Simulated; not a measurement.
# AlGaN2: the cost of one run

Method: DFT LDA, scalar-relativistic, plane waves, PAW.

11 further runs of the same task are left out: 11 set aside as unsound or not needed.

## (1) Starting point

It takes space group P3m1 (No. 156, trigonal). The conventional cell has a = 3.119 Å, b = 3.119 Å, c = 5.053 Å, α = 90.00°, β = 90.00°, γ = 120.00°. Al (site symmetry 3m) has 4 N at 1.88 to 1.89 Å in its first shell of neighbours. Around Ga (site symmetry 3m) lie 4 N at 1.92 to 1.94 Å. N (site symmetry 3m) has 3 Al at 1.89 Å and 1 Ga at 1.94 Å in its first shell of neighbours. N (site symmetry 3m) has 1 Al at 1.88 Å and 3 Ga at 1.92 Å in its first shell of neighbours.

As a file:

```cif
data_structure
_symmetry_space_group_name_H-M 'P 1'
_symmetry_Int_Tables_number 1
_cell_length_a 3.1190
_cell_length_b 3.1190
_cell_length_c 5.0529
_cell_angle_alpha 90.000
_cell_angle_beta 90.000
_cell_angle_gamma 120.000
_cell_volume 42.57
loop_
_atom_site_label
_atom_site_type_symbol
_atom_site_fract_x
_atom_site_fract_y
_atom_site_fract_z
_atom_site_occupancy
Al1 Al 0.00000 0.00000 0.99947 1
Ga1 Ga 0.66667 0.33333 0.49717 1
N1 N 0.66667 0.33333 0.11291 1
N2 N 0.00000 0.00000 0.62685 1
```

It goes back to an entry of the Materials Project, which need not be the stable form.

It is the result of an earlier relaxation at this level (volume 10.64 Å³/atom; gap on the mesh: 3.09 eV).

## (3) The grid

Gamma surface: rigid slide across a plane, one fault a cell; the plane is (0 0 1) of the conventional cell, and the faces at the cut hold N and Ga.

First coordinate, slide along a1: 9 values from 0.000 to 0.889, periodic. Second coordinate, slide along a2: 9 values from 0.000 to 0.889, periodic.

Nothing else is relaxed (rigid halves, spacing across the cut fixed). Energies count from the perfect crystal. Points are written as (first, second).

The two vectors of the plane (Å): (-3.119, 0.000, 0.000); (-1.559, -2.701, 0.000).

(The set-up runs are not shown.)

## (4) The run at (4/9, 6/9) of the map's two axes

Input file input.yaml:

```yaml
crystal:
  lattice:
    - [-3.1189806627, 0.0, 0.0]
    - [-1.5594903314, -2.7011164878, 0.0]
    - [-2.4258738488, -1.8007443252, 10.1058717839]
  atoms:
    - { symbol: Al, position: [-0.154303655, -0.2314554825, 0.3471832238] }
    - { symbol: Al, position: [-0.3765258772, -0.5647888159, 0.8471832238] }
    - { symbol: Ga, position: [0.6239849726, 0.6026441255, 0.0960338117] }
    - { symbol: Ga, position: [0.4017627504, 0.2693107922, 0.5960338117] }
    - { symbol: "N", position: [0.264930278, 0.0640620836, 0.9039068746] }
    - { symbol: "N", position: [0.4871525002, 0.3973954169, 0.4039068746] }
    - { symbol: "N", position: [-0.0715004866, -0.1072507299, 0.1608760949] }
    - { symbol: "N", position: [-0.2937227088, -0.4405840633, 0.6608760949] }
basis:
  ecutwfc: 520.0
kpoints:
  mp_grid: { grid: [8, 8, 3] }
hamiltonian:
  xc: lda
  pseudopotentials: { kind: paw, paw: { folder: soft_1 } }
scf:
  occupations: { method: gaussian, width: 0.05 }
output:
  forces: true
  stress: true
  eigenvalues: true
```

Run with:

```
> dft run input.yaml --threads 2 --pin off --max-ram 4096MiB --backend cpu --events-out ev --progress --plain --runs-dir out
```

What time and memory should one allow on 2 threads of Arm Neoverse N1, shared host?

About 39 s, with a peak of 0.52 GiB.
